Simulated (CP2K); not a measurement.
# C2H6BFN (SMILES [CH2]N(C)BF) at UBLYP-D3(BJ)/DZVP-MOLOPT-SR-GTH (core potential)

What is the vertical ionisation energy of C2H6BFN at UBLYP-D3(BJ)/DZVP-MOLOPT-SR-GTH (core potential)? 

The results are computed with CP2K 2026.2.

1 further run of the same task is left out (set aside as unsound or not needed).

**1. The system as given**

C2H6BFN has 11 atoms, charge 0, and is taken as a doublet. As SMILES, `[CH2]N(C)BF`. The shape is that of a PBE0-D4/def2-TZVP optimisation. This is one conformer, not always the lowest.

Bond lengths: C1–N2 1.375 Å, N2–C3 1.453 Å, N2–B4 1.409 Å, B4–F5 1.337 Å, C1–H6 1.078 Å, C1–H7 1.079 Å, C3–H8 1.088 Å, C3–H9 1.093 Å, C3–H10 1.093 Å, B4–H11 1.194 Å. Some angles: C1–N2–C3 116.2°, C1–N2–B4 122.1°, C3–N2–B4 121.7°, N2–B4–F5 119.5°, N2–C1–H6 118.7°, N2–C1–H7 119.1°, N2–C3–H8 109.9°, N2–C3–H9 110.3°, N2–C3–H10 110.3°, N2–B4–H11 121.0°.

**2. The energy at UBLYP-D3(BJ)/DZVP-MOLOPT-SR-GTH (core potential)**

calc.inp

```
&GLOBAL
  PROJECT calc
  RUN_TYPE ENERGY
  PRINT_LEVEL MEDIUM
&END GLOBAL

&FORCE_EVAL
  METHOD QUICKSTEP
  &DFT
    BASIS_SET_FILE_NAME BASIS_MOLOPT
    POTENTIAL_FILE_NAME GTH_POTENTIALS
    MULTIPLICITY 2
    UKS T
    &QS
      METHOD GPW
      EPS_DEFAULT 1.0E-10
    &END QS
    ! real-space grids
    &MGRID
      CUTOFF 400
      REL_CUTOFF 50
      NGRIDS 4
    &END MGRID
    ! no periodic images
    &POISSON
      PERIODIC NONE
      POISSON_SOLVER MULTIPOLE
    &END POISSON
    &SCF
      SCF_GUESS ATOMIC
      EPS_SCF 1.0E-05
      MAX_SCF 40
      &OT
        MINIMIZER DIIS
        PRECONDITIONER FULL_ALL
      &END OT
      &OUTER_SCF
        EPS_SCF 1.0E-05
        MAX_SCF 2
      &END OUTER_SCF
    &END SCF
    &XC
      &XC_FUNCTIONAL BLYP
      &END XC_FUNCTIONAL
      &VDW_POTENTIAL
        POTENTIAL_TYPE PAIR_POTENTIAL
        &PAIR_POTENTIAL
          TYPE DFTD3(BJ)
          PARAMETER_FILE_NAME dftd3.dat
          REFERENCE_FUNCTIONAL BLYP
          R_CUTOFF 15
        &END PAIR_POTENTIAL
      &END VDW_POTENTIAL
    &END XC
    ! extra output
    &PRINT
      &MOMENTS
        PERIODIC F
        REFERENCE COM
        MAX_MOMENT 1
      &END MOMENTS
      &MO_CUBES
        NLUMO 2
        NHOMO -1
        WRITE_CUBE F
      &END MO_CUBES
      &HIRSHFELD OFF
      &END HIRSHFELD
    &END PRINT
  &END DFT
  ! structure
  &SUBSYS
    ! box in angstrom
    &CELL
      ABC 10.2 10.7 11.2
      PERIODIC NONE
    &END CELL
    &COORD
      C      0.701600    -0.104700     1.290600
      N      0.130900    -0.117000     0.039400
      C     -0.917500     0.860900    -0.196900
      B      0.535300    -1.024300    -0.960300
      F     -0.055300    -0.989500    -2.159600
      H      1.484100    -0.813100     1.510600
      H      0.353500     0.610300     2.019600
      H     -1.295100     0.759800    -1.211800
      H     -1.742000     0.710000     0.505000
      H     -0.528600     1.873800    -0.062400
      H      1.398600    -1.823200    -0.753800
    &END COORD
    &TOPOLOGY
      &CENTER_COORDINATES
      &END CENTER_COORDINATES
    &END TOPOLOGY
    &KIND C
      BASIS_SET DZVP-MOLOPT-SR-GTH-q4
      POTENTIAL GTH-BLYP-q4
    &END KIND
    &KIND N
      BASIS_SET DZVP-MOLOPT-SR-GTH-q5
      POTENTIAL GTH-BLYP-q5
    &END KIND
    &KIND B
      BASIS_SET DZVP-MOLOPT-SR-GTH-q3
      POTENTIAL GTH-BLYP-q3
    &END KIND
    &KIND F
      BASIS_SET DZVP-MOLOPT-SR-GTH-q7
      POTENTIAL GTH-BLYP-q7
    &END KIND
    &KIND H
      BASIS_SET DZVP-MOLOPT-SR-GTH-q1
      POTENTIAL GTH-BLYP-q1
    &END KIND
  &END SUBSYS
&END FORCE_EVAL
```

Started as:

```console
OMP_NUM_THREADS=1 cp2k.psmp -i calc.inp -o calc.out
```

Log:

```text
CP2K| version string:                                       CP2K version 2026.2
[...]
 GLOBAL| Method name                                                        CP2K
[...]
 GLOBAL| Run type                                                         ENERGY
[...]
 DFT| Spin unrestricted (spin-polarized) Kohn-Sham calculation               UKS
 DFT| Multiplicity                                                             2
[...]
 DFT| Charge                                                                   0
[...]
 FUNCTIONAL| BECKE88:
 FUNCTIONAL| LYP:
[...]
 QS| Method:                                                                 GPW
[...]
 QS| Density cutoff [a.u.]:                                                200.0
[...]
 QS| Relative density cutoff [a.u.]:                                        25.0
[...]
                             - Atoms:                                         11
[...]
                             - Spherical basis functions:                     95
[...]
 Number of electrons:                                                         15
[...]
     1 OT DIIS     0.15E+00    2.5     0.08821839       -48.4019381856 -4.84E+01
[...]
    21 OT DIIS     0.15E+00    2.8     0.00000962       -51.9070774645 -1.09E-07
  *** SCF run converged in    21 steps ***
[...]
  Overlap energy of the core charge distribution:               0.00000556411766
  Self energy of the core charge distribution:               -130.72315831370793
  Core Hamiltonian energy:                                     39.24901098696777
  Hartree energy:                                              53.46390744751230
  Exchange-correlation energy:                                -13.88186577309371
  Dispersion energy:                                           -0.01497737634202
  Total energy:                                               -51.90707746454594
[...]
                     Mulliken Population Analysis
 #  Atom  Element  Kind  Atomic population (alpha,beta) Net charge  Spin moment
       1     C        1         2.435073     1.627218    -0.062291     0.807855
       2     N        2         2.448955     2.430183     0.120862     0.018771
       3     C        1         2.095374     2.090373    -0.185747     0.005002
       4     B        3         1.567141     1.417676     0.015183     0.149465
       5     F        4         3.625094     3.613366    -0.238460     0.011728
       6     H        5         0.477233     0.479288     0.043479    -0.002055
       7     H        5         0.482191     0.478481     0.039328     0.003710
       8     H        5         0.464729     0.465355     0.069916    -0.000626
       9     H        5         0.466977     0.462212     0.070811     0.004765
      10     H        5         0.466977     0.462159     0.070864     0.004818
      11     H        5         0.470256     0.473689     0.056055    -0.003433
 # Total charge and spin       15.000000    14.000000    -0.000000     1.000000
[...]
  Dipole moment [Debye]
    X= -0.5185692E+00 Y=  0.1217688E+01 Z=  0.1421031E+01  Total=      1.9419079
[...]
 WARNING : did not converge in ot_eigensolver
 number of iterations          299  exceeded maximum
 current gradient / target gradient   3.4667222577698518E-004  /    1.0000000000000001E-005
[...]
 HOMO - LUMO gap [eV] :    5.460927
 ENERGY| Total FORCE_EVAL ( QS ) energy [hartree]            -51.907077464545942
[...]
```

It took 64 s on 1 thread of Arm Neoverse V1, shared host; peak memory 1.2 GiB.

**3. The singlet cation**

molecule.xyz

```xyz
11

C      0.701600    -0.104700     1.290600
N      0.130900    -0.117000     0.039400
C     -0.917500     0.860900    -0.196900
B      0.535300    -1.024300    -0.960300
F     -0.055300    -0.989500    -2.159600
H      1.484100    -0.813100     1.510600
H      0.353500     0.610300     2.019600
H     -1.295100     0.759800    -1.211800
H     -1.742000     0.710000     0.505000
H     -0.528600     1.873800    -0.062400
H      1.398600    -1.823200    -0.753800
```

qs.inp

```
&GLOBAL
   PROJECT_NAME qs
   RUN_TYPE ENERGY
   PRINT_LEVEL MEDIUM
&END GLOBAL

&FORCE_EVAL
   METHOD QS
   &DFT
      BASIS_SET_FILE_NAME BASIS_MOLOPT
      POTENTIAL_FILE_NAME GTH_POTENTIALS
      CHARGE 1
      &QS
         METHOD GPW
         EPS_DEFAULT 1.0E-10
      &END QS
      &MGRID
         CUTOFF 400
         REL_CUTOFF 50
         NGRIDS 4
      &END MGRID
      &POISSON
         PERIODIC NONE
         POISSON_SOLVER MULTIPOLE
      &END POISSON
      &SCF
         SCF_GUESS ATOMIC
         EPS_SCF 1.0E-06
         MAX_SCF 150
         ADDED_MOS 5
         &DIAGONALIZATION
            ALGORITHM STANDARD
         &END DIAGONALIZATION
         &MIXING
            METHOD BROYDEN_MIXING
            ALPHA 0.2
            NBUFFER 8
         &END MIXING
      &END SCF
      &XC
         &XC_FUNCTIONAL BLYP
         &END XC_FUNCTIONAL
         &VDW_POTENTIAL
            POTENTIAL_TYPE PAIR_POTENTIAL
            &PAIR_POTENTIAL
               TYPE DFTD3(BJ)
               PARAMETER_FILE_NAME dftd3.dat
               REFERENCE_FUNCTIONAL BLYP
               R_CUTOFF 15
            &END PAIR_POTENTIAL
         &END VDW_POTENTIAL
      &END XC
      &PRINT
         &MOMENTS
            PERIODIC F
            REFERENCE COM
            MAX_MOMENT 1
         &END MOMENTS
         &MO ON
            ENERGIES T
            OCCUPATION_NUMBERS T
            NDIGITS 6
            &EACH
               QS_SCF 0
            &END EACH
            ADD_LAST NUMERIC
         &END MO
         &HIRSHFELD OFF
         &END HIRSHFELD
      &END PRINT
   &END DFT
   &SUBSYS
      &CELL
         ABC 10.2 10.7 11.2
         PERIODIC NONE
      &END CELL
      &TOPOLOGY
         COORD_FILE_NAME molecule.xyz
         COORD_FILE_FORMAT XYZ
         &CENTER_COORDINATES
         &END CENTER_COORDINATES
      &END TOPOLOGY
      &KIND C
         BASIS_SET DZVP-MOLOPT-SR-GTH-q4
         POTENTIAL GTH-BLYP-q4
      &END KIND
      &KIND N
         BASIS_SET DZVP-MOLOPT-SR-GTH-q5
         POTENTIAL GTH-BLYP-q5
      &END KIND
      &KIND B
         BASIS_SET DZVP-MOLOPT-SR-GTH-q3
         POTENTIAL GTH-BLYP-q3
      &END KIND
      &KIND F
         BASIS_SET DZVP-MOLOPT-SR-GTH-q7
         POTENTIAL GTH-BLYP-q7
      &END KIND
      &KIND H
         BASIS_SET DZVP-MOLOPT-SR-GTH-q1
         POTENTIAL GTH-BLYP-q1
      &END KIND
   &END SUBSYS
&END FORCE_EVAL
```

Started as:

```console
OMP_NUM_THREADS=1 cp2k.psmp -i qs.inp > qs.out 2>&1
```

Log:

```text
CP2K| version string:                                       CP2K version 2026.2
[...]
 GLOBAL| Method name                                                        CP2K
[...]
 GLOBAL| Run type                                                         ENERGY
[...]
 DFT| Spin restricted Kohn-Sham (RKS) calculation                            RKS
 DFT| Multiplicity                                                             1
[...]
 DFT| Charge                                                                   1
[...]
 FUNCTIONAL| BECKE88:
 FUNCTIONAL| LYP:
[...]
 QS| Method:                                                                 GPW
[...]
 QS| Density cutoff [a.u.]:                                                200.0
[...]
 QS| Relative density cutoff [a.u.]:                                        25.0
[...]
                             - Atoms:                                         11
[...]
                             - Spherical basis functions:                     95
[...]
 Number of electrons:                                                         28
[...]
     1 NoMix/Diag. 0.20E+00    1.3     1.05651598       -50.3191012585 -5.03E+01
[...]
    43 Broy./Diag. 0.20E+00    1.6     0.00000093       -51.6531732454 -7.45E-06
  *** SCF run converged in    43 steps ***
[...]
  Overlap energy of the core charge distribution:               0.00000556411766
  Self energy of the core charge distribution:               -130.72315831370793
  Core Hamiltonian energy:                                     38.70108521042413
  Hartree energy:                                              53.91184696110889
  Exchange-correlation energy:                                -13.52797529104449
  Dispersion energy:                                           -0.01497737634202
  Total energy:                                               -51.65317324544377
[...]
                     Mulliken Population Analysis
 #  Atom  Element  Kind  Atomic population                           Net charge
       1     C        1          3.750137                              0.249863
       2     N        2          4.744427                              0.255573
       3     C        1          4.109309                             -0.109309
       4     B        3          2.797094                              0.202906
       5     F        4          7.152276                             -0.152276
       6     H        5          0.906098                              0.093902
       7     H        5          0.905469                              0.094531
       8     H        5          0.906840                              0.093160
       9     H        5          0.900980                              0.099020
      10     H        5          0.900885                              0.099115
      11     H        5          0.926486                              0.073514
 # Total charge                             28.000000                  1.000000
[...]
  Dipole moment [Debye]
    X=  0.8384108E+00 Y=  0.1735952E+01 Z=  0.5420158E+01  Total=      5.7527882
 ENERGY| Total FORCE_EVAL ( QS ) energy [hartree]            -51.653173245443767
[...]
```

Wall time 74 s (1 thread of Arm Neoverse V1, shared host); peak memory 1.7 GiB.

**4. Outcome**

At UBLYP-D3(BJ)/DZVP-MOLOPT-SR-GTH (core potential):

| quantity | value |
| --- | --- |
| doublet C2H6BFN: total energy | -51.90708 Eh |
| doublet C2H6BFN: dipole moment | 1.94 D |
| doublet C2H6BFN: HOMO energy (highest over α and β) | -3.52 eV |
| doublet C2H6BFN: LUMO energy (lowest over α and β) | -1.78 eV |
| doublet C2H6BFN: dispersion energy | -39.32 kJ/mol |
| doublet C2H6BFN: ⟨S²⟩ | 0.754 |
| singlet cation: total energy | -51.65317 Eh |
| singlet cation: HOMO energy | -13.85 eV |
| singlet cation: LUMO energy | -10.21 eV |
| singlet cation: HOMO–LUMO gap | 3.64 eV |
| singlet cation: dispersion energy | -39.32 kJ/mol |
| vertical ionisation energy (to the singlet cation) | 6.909 eV |

The vertical ionisation energy comes to 6.91 eV (159 kcal/mol). Only the singlet of the ionised species was computed; a triplet could lie lower.
